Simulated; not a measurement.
# KZn5Pd: a trial structure relaxed, part 2 of 3

Aim: relax KZn5Pd from this start, YbGa5Co type (P4/mmm, No. 123), and see where it ends.

DFT PBE, scalar-relativistic, plane waves, PAW.

## (3) Coarse relaxation

File input.yaml:

```yaml
crystal:
  lattice:
    - [4.2017566477, 0.0, 0.0]
    - [0.0, 4.2017566477, 0.0]
    - [0.0, 0.0, 6.7458751717]
  atoms:
    - { symbol: K, position: [0.0, 0.0, 0.0] }
    - { symbol: Zn, position: [0.5, 0.5, 0.0] }
    - { symbol: Zn, position: [0.5, 0.0, 0.30735] }
    - { symbol: Zn, position: [0.0, 0.5, 0.30735] }
    - { symbol: Zn, position: [0.5, 0.0, 0.69265] }
    - { symbol: Zn, position: [0.0, 0.5, 0.69265] }
    - { symbol: Pd, position: [0.0, 0.0, 0.5] }
basis:
  ecutwfc: 420
kpoints:
  mp_grid: { grid: [4, 4, 4] }
hamiltonian:
  xc: pbe
scf:
  occupations: { method: gaussian, width: 0.1 }
  lower_state_search: "off"
output:
  forces: true
  stress: true
  eigenvalues: true
relax:
  adjacent_minimum: "off"
  f_tol: 0.04
  max_steps: 70
  cell: { stress_tol: 0.4 }
```

Command:

```console
dft run input.yaml --threads 1 --pin off --max-ram 2560MiB --backend cpu --events-out ev --progress --plain --runs-dir out
```

What it wrote:

```text
Warning: RAYON_NUM_THREADS=1 ignored (pool sized by the plan → 1); use --threads N
Engine: dft, x86_64-unknown-linux-gnu
Pseudopotentials: kind: paw
Pseudopotential: K, paw, valence charge 9, recommended cutoff 420 eV (normal), K.paw
Pseudopotential: Zn, paw, valence charge 12, recommended cutoff 420 eV (normal), Zn.paw
Pseudopotential: Pd, paw, valence charge 18, recommended cutoff 420 eV (normal), Pd.paw
Functional definition: PBE
  parameter kappa = 0.804
  parameter beta = 0.06672455060314922
  exchange = pbe_x(kappa = kappa, mu = beta*pi^2/3)
  correlation = pbe_c(beta = beta)
Crystal: 7 atoms, lattice volume = 119.097 Å³
Basis set: ecut = 420 eV, 2291 PW (Γ), exchange–correlation on 60×60×96 points (8 copies of the dense FFT grid, shifted against one another)
Bands: 53, of which v1, the nominal top of the filled ones, is band 44 counted from 1 (43 counted from 0)
Symmetry: 16 space group operations
Space group: P4/mmm (ITA 123), of the structure as read, at distance tolerance 4.9e-5 Å
k-points: 18 of 64
Non-local potential: K, projectors of the file, l = 0: 3, l = 1: 2, l = 2: 2
Non-local potential: Zn, projectors of the file, l = 0: 2, l = 1: 2, l = 2: 3, l = 3: 1
Non-local potential: Pd, projectors of the file, l = 0: 2, l = 1: 2, l = 2: 2, l = 3: 1
PAW form: soft (Blöchl's): semilocal exchange-correlation on the pseudo side does not see the compensation charge
PAW one-centre angular grid: K, 110 points (default); XC on 64 Gauss nodes
PAW one-centre angular grid: Zn, 590 points (default); XC on 64 Gauss nodes
PAW one-centre angular grid: Pd, 590 points (default); XC on 64 Gauss nodes
Initial density: superposition of atomic densities (neutral atoms: chi_scale 0, normalization atom), corrected by the library's trained network
Initial wavefunctions: pseudopotential atomic-orbital guess
Functional: x = pbe(κ = 0.804, μ = 0.2195149727645171), c = pbe(β = 0.06672455060314922)
SCF iter   1: F=—  HF=-25104.471230 eV  |F-HF|=—  |Δ(HF+E_count)|=         —  Δρ=2.68e-3  dr2=2.08e-2  ethr=1.77e-3  ⟨swp⟩=8.8  Hψ=4161  notcnv=0  defer=8
preconditioner: auto → Kerker (q_TF=auto, 2.589 Å⁻¹)  [metal: Δε(μ)=0.014 eV  Ē_g=11.197 eV  σ=0.100 eV  W_gap=0.08  n_scr=36 (ndim 8)  ℏωp=30.2 eV  f_vac=0.008  D(μ)=2.08/eV (n_scr^D=14)]
SCF iter   2: F=—  HF=-25104.470011 eV  |F-HF|=—  |Δ(HF+E_count)|=   1.22e-3  Δρ=1.64e-3  dr2=1.29e-2  ethr=2.39e-5  ⟨swp⟩=1.6  Hψ=1237  notcnv=0  defer=8
SCF iter   3: F=—  HF=-25104.469127 eV  |F-HF|=—  |Δ(HF+E_count)|=   8.84e-4  Δρ=1.74e-3  dr2=3.31e-3  ethr=1.49e-5  ⟨swp⟩=2.0  Hψ=1513  notcnv=0  defer=8
SCF iter   4: F=—  HF=-25104.467492 eV  |F-HF|=—  |Δ(HF+E_count)|=   1.63e-3  Δρ=5.45e-4  dr2=3.88e-4  ethr=3.81e-6  ⟨swp⟩=2.0  Hψ=1522  notcnv=0  defer=8
SCF iter   5: F=—  HF=-25104.467547 eV  |F-HF|=—  |Δ(HF+E_count)|=   5.47e-5  Δρ=5.01e-4  dr2=5.67e-4  ethr=4.46e-7  ⟨swp⟩=2.0  Hψ=1657  notcnv=0  defer=8
SCF iter   6: F=—  HF=-25104.467473 eV  |F-HF|=—  |Δ(HF+E_count)|=   7.44e-5  Δρ=1.55e-4  dr2=7.76e-5  ethr=4.46e-7  ⟨swp⟩=2.0  Hψ=1018  notcnv=0  defer=8
SCF iter   7: F=—  HF=-25104.467511 eV  |F-HF|=—  |Δ(HF+E_count)|=   3.83e-5  Δρ=6.11e-5  dr2=7.49e-6  ethr=8.92e-8  ⟨swp⟩=2.0  Hψ=1442  notcnv=0  defer=8
SCF iter   8: F=—  HF=-25104.467514 eV  |F-HF|=—  |Δ(HF+E_count)|=   2.54e-6  Δρ=4.63e-5  dr2=3.02e-6  ethr=8.61e-9  ⟨swp⟩=2.0  Hψ=1488  notcnv=0  defer=8
SCF iter   9: F=—  HF=-25104.467513 eV  |F-HF|=—  |Δ(HF+E_count)|=   7.78e-7  Δρ=2.18e-5  dr2=7.28e-7  ethr=3.47e-9  ⟨swp⟩=2.0  Hψ=1507  notcnv=0  defer=8
SCF iter  10: F=-25104.467513 eV  HF=-25104.467513 eV  |F-HF|=6.64e-9  |Δ(HF+E_count)|=   6.45e-9  Δρ=4.48e-6  dr2=2.52e-8  ethr=1.15e-10  ⟨swp⟩=8.4  Hψ=4724  notcnv=0
SCF 1 converged in 10 iterations: F = -25104.467513 eV  dr2 = 2.52e-8
relax step   1: F+E_penalty+E_count = -25104.46751290 eV  Δ(F+E_penalty+E_count) = +0.000e0 eV  max|allowed force component| = 4.719e-1 eV/Å  Δτ_max = 0.0000 Å  P = +14.093 GPa  Ω = 119.097 Å³  (10 SCF iters, dr2 threshold 1.00e-7 eV, accepted)
Crystal: 7 atoms, lattice volume = 135.249 Å³
Basis set: ecut = 420 eV, 2623 PW (Γ), exchange–correlation on 60×60×96 points (8 copies of the dense FFT grid, shifted against one another)
Initial density: handed on by an earlier stage of this run
Initial wavefunctions: those handed on with the density
iter 1 solved again at ethr=2.03e-3 eV; its pass at ethr=3.10e-3 eV (dr2=1.76e0 eV) is discarded
SCF iter   1: F=—  HF=-25105.580370 eV  |F-HF|=—  |Δ(HF+E_count)|=         —  Δρ=1.95e-2  dr2=1.77e0  ethr=2.03e-3  ⟨swp⟩=1.0  Hψ=5230  notcnv=0
preconditioner: auto → LDOS  [insulator: Δε(μ)=0.108 eV  Ē_g=10.246 eV  σ=0.100 eV  W_gap=0.55  n_scr=36 (ndim 8)  ℏωp=28.0 eV  f_vac=0.014  D(μ)=3.63/eV (n_scr^D=20)  ε∞_Penn≈8.5  β→1.0]
SCF iter   2: F=—  HF=-25105.350677 eV  |F-HF|=—  |Δ(HF+E_count)|=   2.30e-1  Δρ=1.54e-2  dr2=2.45e-1  ethr=2.03e-3  ⟨swp⟩=4.5  Hψ=2017  notcnv=0
SCF iter   3: F=—  HF=-25105.305585 eV  |F-HF|=—  |Δ(HF+E_count)|=   4.51e-2  Δρ=7.05e-3  dr2=5.78e-2  ethr=2.81e-4  ⟨swp⟩=2.2  Hψ=1983  notcnv=0  defer=57
SCF iter   4: F=—  HF=-25105.288294 eV  |F-HF|=—  |Δ(HF+E_count)|=   1.73e-2  Δρ=2.54e-3  dr2=1.80e-2  ethr=6.64e-5  ⟨swp⟩=2.0  Hψ=1472  notcnv=0  defer=57
SCF iter   5: F=—  HF=-25105.285936 eV  |F-HF|=—  |Δ(HF+E_count)|=   2.36e-3  Δρ=6.18e-4  dr2=1.08e-3  ethr=2.07e-5  ⟨swp⟩=2.1  Hψ=1252  notcnv=0  defer=57
SCF iter   6: F=—  HF=-25105.285927 eV  |F-HF|=—  |Δ(HF+E_count)|=   9.19e-6  Δρ=2.80e-4  dr2=1.60e-4  ethr=1.24e-6  ⟨swp⟩=2.1  Hψ=1446  notcnv=0  defer=57
SCF iter   7: F=—  HF=-25105.285935 eV  |F-HF|=—  |Δ(HF+E_count)|=   8.54e-6  Δρ=1.94e-4  dr2=3.24e-5  ethr=1.84e-7  ⟨swp⟩=2.0  Hψ=1536  notcnv=0  defer=57
SCF iter   8: F=—  HF=-25105.285931 eV  |F-HF|=—  |Δ(HF+E_count)|=   4.61e-6  Δρ=8.08e-5  dr2=9.88e-6  ethr=3.72e-8  ⟨swp⟩=2.2  Hψ=1565  notcnv=0  defer=57
SCF iter   9: F=-25105.285930 eV  HF=-25105.285930 eV  |F-HF|=6.93e-8  |Δ(HF+E_count)|=   5.72e-7  Δρ=1.99e-5  dr2=5.01e-7  ethr=8.05e-10  ⟨swp⟩=9.4  Hψ=5325  notcnv=0
SCF 2 converged in 9 iterations: F = -25105.285930 eV  dr2 = 5.01e-7
relax step   2: F+E_penalty+E_count = -25105.28593009 eV  Δ(F+E_penalty+E_count) = -8.184e-1 eV  max|allowed force component| = 1.239e-1 eV/Å  Δτ_max = 0.0320 Å  P = +4.084 GPa  Ω = 135.249 Å³  energy of the carried Pulay correction = -8.150e-3 eV  (9 SCF iters, dr2 threshold 7.00e-7 eV, accepted)
Crystal: 7 atoms, lattice volume = 143.330 Å³
Basis set: ecut = 420 eV, 2809 PW (Γ), exchange–correlation on 60×60×96 points (8 copies of the dense FFT grid, shifted against one another)
iter 1 solved again at ethr=4.51e-4 eV; its pass at ethr=3.10e-3 eV (dr2=3.92e-1 eV) is discarded
SCF iter   1: F=—  HF=-25105.467628 eV  |F-HF|=—  |Δ(HF+E_count)|=         —  Δρ=9.06e-3  dr2=3.97e-1  ethr=4.51e-4  ⟨swp⟩=2.2  Hψ=5096  notcnv=0
preconditioner: auto → LDOS  [metal: Δε(μ)=0.038 eV  Ē_g=9.945 eV  σ=0.100 eV  W_gap=0.21  n_scr=36 (ndim 8)  ℏωp=27.2 eV  f_vac=0.014  D(μ)=3.72/eV (n_scr^D=20)  β→1.0]
SCF iter   2: F=—  HF=-25105.414910 eV  |F-HF|=—  |Δ(HF+E_count)|=   5.27e-2  Δρ=5.34e-3  dr2=3.10e-2  ethr=4.51e-4  ⟨swp⟩=2.7  Hψ=1368  notcnv=0
SCF iter   3: F=—  HF=-25105.411780 eV  |F-HF|=—  |Δ(HF+E_count)|=   3.13e-3  Δρ=3.41e-3  dr2=1.76e-2  ethr=3.57e-5  ⟨swp⟩=2.0  Hψ=1960  notcnv=0  defer=15
SCF iter   4: F=—  HF=-25105.407372 eV  |F-HF|=—  |Δ(HF+E_count)|=   4.41e-3  Δρ=1.58e-3  dr2=6.66e-3  ethr=2.03e-5  ⟨swp⟩=2.0  Hψ=1375  notcnv=0  defer=15
SCF iter   5: F=—  HF=-25105.406514 eV  |F-HF|=—  |Δ(HF+E_count)|=   8.58e-4  Δρ=2.82e-4  dr2=4.42e-4  ethr=7.65e-6  ⟨swp⟩=2.0  Hψ=1024  notcnv=0  defer=15
SCF iter   6: F=—  HF=-25105.406414 eV  |F-HF|=—  |Δ(HF+E_count)|=   9.98e-5  Δρ=1.42e-4  dr2=5.70e-5  ethr=5.08e-7  ⟨swp⟩=2.9  Hψ=1672  notcnv=0  defer=15
SCF iter   7: F=—  HF=-25105.406414 eV  |F-HF|=—  |Δ(HF+E_count)|=   5.56e-7  Δρ=8.53e-5  dr2=9.83e-6  ethr=6.55e-8  ⟨swp⟩=2.0  Hψ=1457  notcnv=0  defer=15
SCF iter   8: F=—  HF=-25105.406416 eV  |F-HF|=—  |Δ(HF+E_count)|=   2.27e-6  Δρ=7.49e-5  dr2=6.27e-6  ethr=1.13e-8  ⟨swp⟩=2.9  Hψ=1616  notcnv=0  defer=15
SCF iter   9: F=-25105.406413 eV  HF=-25105.406414 eV  |F-HF|=1.53e-7  |Δ(HF+E_count)|=   2.45e-6  Δρ=1.24e-5  dr2=2.49e-7  ethr=8.05e-10  ⟨swp⟩=9.4  Hψ=5300  notcnv=0
SCF 3 converged in 9 iterations: F = -25105.406413 eV  dr2 = 2.49e-7
relax step   3: F+E_penalty+E_count = -25105.40641344 eV  Δ(F+E_penalty+E_count) = -1.205e-1 eV  max|allowed force component| = 1.076e-2 eV/Å  Δτ_max = 0.0191 Å  P = +1.109 GPa  Ω = 143.330 Å³  energy of the carried Pulay correction = -1.185e-2 eV  (9 SCF iters, dr2 threshold 7.00e-7 eV, accepted)
[... 14 lines left out ...]
relax step   4: F+E_penalty+E_count = -25105.41454887 eV  Δ(F+E_penalty+E_count) = -8.135e-3 eV  max|allowed force component| = 1.113e-1 eV/Å  Δτ_max = 0.0369 Å  P = +0.351 GPa  Ω = 147.459 Å³  energy of the carried Pulay correction = -1.366e-2 eV  (9 SCF iters, dr2 threshold 7.00e-7 eV, accepted)
[... 11 lines left out ...]
relax step   5: F+E_penalty+E_count = -25105.41919935 eV  Δ(F+E_penalty+E_count) = -4.650e-3 eV  max|allowed force component| = 1.441e-2 eV/Å  Δτ_max = 0.0176 Å  P = +0.083 GPa  Ω = 147.338 Å³  energy of the carried Pulay correction = -1.361e-2 eV  (6 SCF iters, dr2 threshold 7.00e-7 eV, accepted)
Basis set: ecut = 420 eV, 2905 PW (Γ), exchange–correlation on 60×60×100 points (8 copies of the dense FFT grid, shifted against one another)
Initial wavefunctions: pseudopotential atomic-orbital guess (no wavefunctions were taken with the density)
iter 1 solved again at ethr=5.21e-7 eV; its pass at ethr=3.10e-3 eV (dr2=4.53e-4 eV) is discarded
SCF iter   1: F=—  HF=-25105.397593 eV  |F-HF|=—  |Δ(HF+E_count)|=         —  Δρ=1.87e-3  dr2=1.82e-4  ethr=5.21e-7  ⟨swp⟩=2.8  Hψ=6239  notcnv=0
preconditioner: auto → LDOS  [metal: Δε(μ)=0.026 eV  Ē_g=9.792 eV  σ=0.100 eV  W_gap=0.15  n_scr=36 (ndim 8)  ℏωp=26.8 eV  f_vac=0.014  D(μ)=3.92/eV (n_scr^D=28)  β→1.0]
SCF iter   2: F=—  HF=-25105.436134 eV  |F-HF|=—  |Δ(HF+E_count)|=   3.85e-2  Δρ=2.36e-4  dr2=9.90e-5  ethr=2.09e-7  ⟨swp⟩=2.2  Hψ=1729  notcnv=0
SCF iter   3: F=—  HF=-25105.436037 eV  |F-HF|=—  |Δ(HF+E_count)|=   9.73e-5  Δρ=1.55e-4  dr2=2.07e-5  ethr=1.14e-7  ⟨swp⟩=2.0  Hψ=1717  notcnv=0
SCF iter   4: F=—  HF=-25105.436049 eV  |F-HF|=—  |Δ(HF+E_count)|=   1.21e-5  Δρ=5.66e-5  dr2=3.76e-6  ethr=2.39e-8  ⟨swp⟩=2.0  Hψ=1588  notcnv=0
SCF iter   5: F=—  HF=-25105.436060 eV  |F-HF|=—  |Δ(HF+E_count)|=   1.16e-5  Δρ=3.14e-5  dr2=1.81e-6  ethr=4.32e-9  ⟨swp⟩=2.0  Hψ=1673  notcnv=0
SCF iter   6: F=—  HF=-25105.436061 eV  |F-HF|=—  |Δ(HF+E_count)|=   8.29e-7  Δρ=5.28e-6  dr2=7.84e-8  ethr=2.08e-9  ⟨swp⟩=2.0  Hψ=1112  notcnv=0
SCF iter   7: F=—  HF=-25105.436061 eV  |F-HF|=—  |Δ(HF+E_count)|=   1.36e-8  Δρ=2.89e-6  dr2=1.49e-8  ethr=9.01e-11  ⟨swp⟩=2.0  Hψ=1566  notcnv=0
SCF iter   8: F=-25105.436061 eV  HF=-25105.436061 eV  |F-HF|=1.84e-9  |Δ(HF+E_count)|=   3.46e-9  Δρ=1.43e-6  dr2=3.21e-9  ethr=5.15e-12  ⟨swp⟩=4.4  Hψ=3330  notcnv=0
SCF 6 converged in 8 iterations: F = -25105.436061 eV  dr2 = 3.21e-9
relax step   6: F+E_penalty+E_count = -25105.43606127 eV  Δ(F+E_penalty+E_count) = -1.686e-2 eV  max|allowed force component| = 1.254e-2 eV/Å  Δτ_max = 0.0000 Å  P = +0.224 GPa  Ω = 147.338 Å³  stress off target by 3.28e-1 GPa  SCF on the basis re-selected at this cell (its energy is not comparable with the rows above)  (8 SCF iters)
basis re-selected at this cell: Δ(F+E_penalty+E_count) = -1.686e-2 eV, ΔP = +0.141 GPa vs the last step (what re-selecting the basis moved, of the pressure what is left beyond the Pulay correction that the steps carried, after the strain that the cell walked since its last selection, with what the two solves' SCF thresholds leave and, on support functions, any second-order correction that the steps lacked; it is no measure of the basis error at this ecutwfc). The dense FFT grid was sized anew with the basis: this SCF ran on 30×30×50 points, the steps before it on 30×30×48, so part of this shift can come from that change (see relax.cell in the input reference). This SCF's stress stands 3.28e-1 GPa from its target on what of the cell is left free (relax.cell.stress_tol is 4.00e-1 GPa) and its largest allowed force component is 1.25e-2 eV/Å (relax.f_tol is 4.00e-2 eV/Å): within both
SCF converged after 8 iterations
Free energy (F): -25105.436061 eV
Harris-Foulkes:  -25105.436061 eV  (|F-HF|=1.84e-9)
Internal energy: -25105.416418 eV  (E = F + TS)
E sigma→0 (E₀):  -25105.426240 eV
Entropy (-TS):   -0.019643 eV (-2.806 meV/atom)
Fermi energy:    8.201860 eV
--- Per-component energies (eV) ---
  E_band       = -315.124141
  E_kinetic    = 1421.188317
  E_local      = -12781.152365  (includes V_loc(G=0)·N_el)
  E_nonlocal   = 3289.400958
  E_hartree    = 5358.565304
  E_xc         = -987.594305
  E_vxc        = -632.560374  (∫ρ·V_xc dr)
  E_paw        = -13662.791507  (= ΣΔE_a)
  E_vpaw       = -2329.129783  (= ΣTr[D̂ρ^β])
  E_aug_tail   = -0.001689  (compensation charges beyond the density's cutoff)
  E_ewald      = -7743.031132
  E_smearing   = -0.019643  (= −TS)
  E_closure    = 0.000000  (closes the sum)
  Σ components = -25105.436061   (vs F -25105.436061, Δ=0.00e0)
--- Forces (eV/Å), atoms counted from 1 ---
  atom   1  K      0.00000000     0.00000000     0.00000000
  atom   2  Zn     0.00000000     0.00000000     0.00000000
  atom   3  Zn     0.00000000     0.00000000    -0.01254000
  atom   4  Zn     0.00000000     0.00000000    -0.01254000
  atom   5  Zn     0.00000000     0.00000000     0.01254000
  atom   6  Zn     0.00000000     0.00000000     0.01254000
  atom   7  Pd     0.00000000     0.00000000     0.00000000
  max |Σ_I F_I| component: 1.39e-17 eV/Å
--- Stress (GPa, compression-positive) ---
        0.172108       0.000000       0.000000
        0.000000       0.172108       0.000000
        0.000000       0.000000       0.328475
  P = ⅓ Tr σ = 0.2242 GPa (2.242 kbar)
--- Band table (eV; the first three rows and the last of 18) ---
  k-point 0: bands = ["-76.3681", "-42.1355", "-42.1355", "-42.0487", "-22.0499", "-5.6612", "-5.6501", "-5.6501", "0.5153", "0.8712", "0.8826", "0.9545", "1.0292", "1.0675", "1.0675", "1.1042", "1.1042", "1.1215", "1.1512", "1.1640", "1.1659", "1.2271", "1.2568", "1.2568", "1.3105", "1.3426", "1.3426", "1.3979", "1.4724", "1.5037", "1.5037", "1.5764", "1.5866", "1.6043", "3.8193", "3.8354", "3.9911", "4.9792", "4.9792", "5.5856", "5.6814", "8.4385", "8.4385", "8.8668", "9.9406", "11.4329", "11.4332", "11.4332", "11.5263", "11.6960", "12.3217", "12.3217", "13.1750"]
  k-point 1: bands = ["-76.3681", "-42.1355", "-42.1355", "-42.0487", "-22.0499", "-5.6644", "-5.6501", "-5.6501", "0.6412", "0.8838", "0.9137", "0.9628", "1.0123", "1.0123", "1.0534", "1.0947", "1.1317", "1.1394", "1.1702", "1.1702", "1.1824", "1.1984", "1.2658", "1.2658", "1.3349", "1.3483", "1.3483", "1.3930", "1.4724", "1.4772", "1.4772", "1.5837", "1.5866", "1.6043", "2.7205", "3.9916", "4.9362", "4.9852", "4.9852", "5.5856", "5.9888", "8.4899", "8.4899", "8.7914", "9.5543", "9.7811", "10.8481", "10.8481", "12.2282", "12.6255", "13.2845", "13.2845", "14.1940"]
  k-point 2: bands = ["-76.3681", "-42.1355", "-42.1355", "-42.0487", "-22.0499", "-5.6675", "-5.6501", "-5.6501", "0.7932", "0.8980", "0.9604", "0.9732", "0.9865", "0.9865", "1.0731", "1.0818", "1.0827", "1.1286", "1.1936", "1.1955", "1.1955", "1.2088", "1.3005", "1.3005", "1.3500", "1.3500", "1.3506", "1.3891", "1.4403", "1.4403", "1.4722", "1.5866", "1.5902", "1.6043", "2.1792", "3.9921", "4.9912", "4.9912", "5.2273", "5.5856", "6.9425", "8.0925", "8.5485", "8.5485", "8.7153", "9.6881", "10.5110", "10.5110", "13.1265", "13.3882", "13.5407", "14.0671", "14.5983"]
  k-point 17: bands = ["-76.3681", "-42.1360", "-42.1360", "-42.0485", "-22.0424", "-5.7432", "-5.7432", "-5.6298", "0.8807", "0.9725", "0.9725", "0.9748", "1.0509", "1.0541", "1.0541", "1.0674", "1.0674", "1.1067", "1.1635", "1.1734", "1.2519", "1.2519", "1.2942", "1.3164", "1.3180", "1.3180", "1.3477", "1.3845", "1.3845", "1.4604", "1.5010", "1.5571", "1.5571", "4.3689", "4.3689", "4.5335", "4.5335", "4.6271", "4.8015", "5.1607", "5.4364", "5.9835", "7.1953", "7.1953", "7.6031", "7.6200", "9.8610", "9.8610", "10.9208", "12.3510", "12.3510", "12.8995", "14.9052"]
--- Relaxed structure (5 steps of the walk, 5 accepted, 1 SCFs on fresh bases) ---
  F+E_penalty+E_count = -25105.43606127 eV   max|allowed force component| = 1.254e-2 eV/Å   (the final SCF, on the basis selected at the relaxed cell)
  cell:  # Å, volume = 147.3377 Å³
    - [4.473491616118304, -2.6316290189688938e-33, 0.0]
    - [-2.6316290189688938e-33, 4.473491616118304, 0.0]
    - [0.0, 0.0, 7.362420868861932]
  atoms:
    - { symbol: K, position: [-1.2277581390368368e-35, 1.2277581390368368e-35, -7.347234661705329e-20] }
    - { symbol: Zn, position: [0.49999999999999994, 0.49999999999999994, -7.347234661705329e-20] }
    - { symbol: Zn, position: [0.49999999999999994, 1.534697673796021e-36, 0.31778918572208775] }
    - { symbol: Zn, position: [2.0667262007120073e-35, 0.49999999999999994, 0.31778918572208775] }
    - { symbol: Zn, position: [0.49999999999999994, 1.0231317825301674e-37, 0.682210814277912] }
    - { symbol: Zn, position: [2.2099646502663035e-35, 0.49999999999999994, 0.682210814277912] }
    - { symbol: Pd, position: [-1.3709965885911345e-35, 8.185054260245577e-37, 0.49999999999999994] }
```

It took 96 s on 1 thread of Intel Xeon at 2.70GHz, shared host; peak memory 0.49 GiB.

Step by step:

| step | energy from step 1 (eV/cell) | largest force component (eV/Å) | pressure (GPa) | volume (Å³) |
| --- | --- | --- | --- | --- |
| 1 | 0.0000 | 0.4719 | 14.09 | 119.10 |
| 2 | -0.8184 | 0.1239 | 4.08 | 135.25 |
| 3 | -0.9389 | 0.0108 | 1.11 | 143.33 |
| 4 | -0.9470 | 0.1113 | 0.35 | 147.46 |
| 5 | -0.9517 | 0.0144 | 0.08 | 147.34 |
| 6 | -0.9685 | 0.0125 | 0.22 | 147.34 |

Step 1 is the start. Step 6 repeats the geometry before it on a plane-wave basis chosen anew for that cell, so its energy need not be comparable with the rows above.

|  | before | after | change |
| --- | --- | --- | --- |
| a (Å) | 4.202 | 4.473 | +6.5 % |
| b (Å) | 4.202 | 4.473 | +6.5 % |
| c (Å) | 6.746 | 7.362 | +9.1 % |
| volume (Å³/atom) | 17.01 | 21.05 | +23.7 % |
| shortest distance (Å) | 2.470 | 2.608 | +5.6 % |
| space group (0.01 Å) | P4/mmm | P4/mmm | same |

Forces and stress were held to the start's 16 operations: a distortion of lower symmetry was not tested.

[end of part 2 of 3]
